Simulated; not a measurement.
# VS: the cost of one run

Method: DFT LDA+U (U_eff = 4 eV on V d), plane waves, PAW.

2 further runs of the same task are left out: 2 that didn't finish. Runs told in other sessions of the task aren't counted.

## Step 1: Starting point

It takes space group P6_3mc (No. 186, hexagonal). Conventional cell: a = 4.075 Å, b = 4.075 Å, c = 6.674 Å, α = 90.00°, β = 90.00°, γ = 120.00°. V (site symmetry 3m) is surrounded by 4 S at 2.50 Å. Around S (site symmetry 3m) lie 4 V at 2.50 Å.

Coordinates:

```cif
data_structure
_symmetry_space_group_name_H-M 'P 1'
_symmetry_Int_Tables_number 1
_cell_length_a 4.0753
_cell_length_b 4.0753
_cell_length_c 6.6744
_cell_angle_alpha 90.000
_cell_angle_beta 90.000
_cell_angle_gamma 120.000
_cell_volume 96.00
loop_
_atom_site_label
_atom_site_type_symbol
_atom_site_fract_x
_atom_site_fract_y
_atom_site_fract_z
_atom_site_occupancy
V1 V 0.66667 0.33333 0.00000 1
V2 V 0.33333 0.66667 0.50000 1
S1 S 0.66667 0.33333 0.62520 1
S2 S 0.33333 0.66667 0.12520 1
```

## Step 2: Ferromagnetic start, free, symmetry kept, no search

input.yaml

```yaml
crystal:
  lattice:
    - [4.07529788, 0.0, 0.0]
    - [-2.03764894, 3.5293115, 0.0]
    - [0.0, 0.0, 6.67439701]
  atoms:
    - { symbol: V, position: [0.6666666667, 0.3333333333, 0.0], spin: 3.0 }
    - { symbol: V, position: [0.3333333333, 0.6666666667, 0.5], spin: 3.0 }
    - { symbol: S, position: [0.6666666667, 0.3333333333, 0.6252] }
    - { symbol: S, position: [0.3333333333, 0.6666666667, 0.1252] }
basis:
  ecutwfc: 420
  ecutrho_ratio: 4
kpoints:
  mp_grid: { grid: [5, 5, 3] }
hamiltonian:
  xc: lda
  hubbard:
    sites: [{ site: 0, l: d, u_eff: 4.0 }, { site: 1, l: d, u_eff: 4.0 }]
scf:
  occupations: { method: gaussian, width: 0.05 }
  lower_state_search: "off"
  max_iter: 150
output:
  forces: true
  stress: true
  eigenvalues: true
  populations: true
  hubbard: { sites: [{ site: 0, l: d }, { site: 1, l: d }] }
magnetization:
  spin_polarized: true
```

On the command line:

```bash
$ dft run input.yaml --threads 2 --pin off --max-ram 3072MiB --backend cpu --events-out ev --progress --plain --runs-dir out
```

Q: Estimate wall time and peak memory on 2 threads of Arm Neoverse N1, shared host.

About 11 s, with a peak of 0.35 GiB.
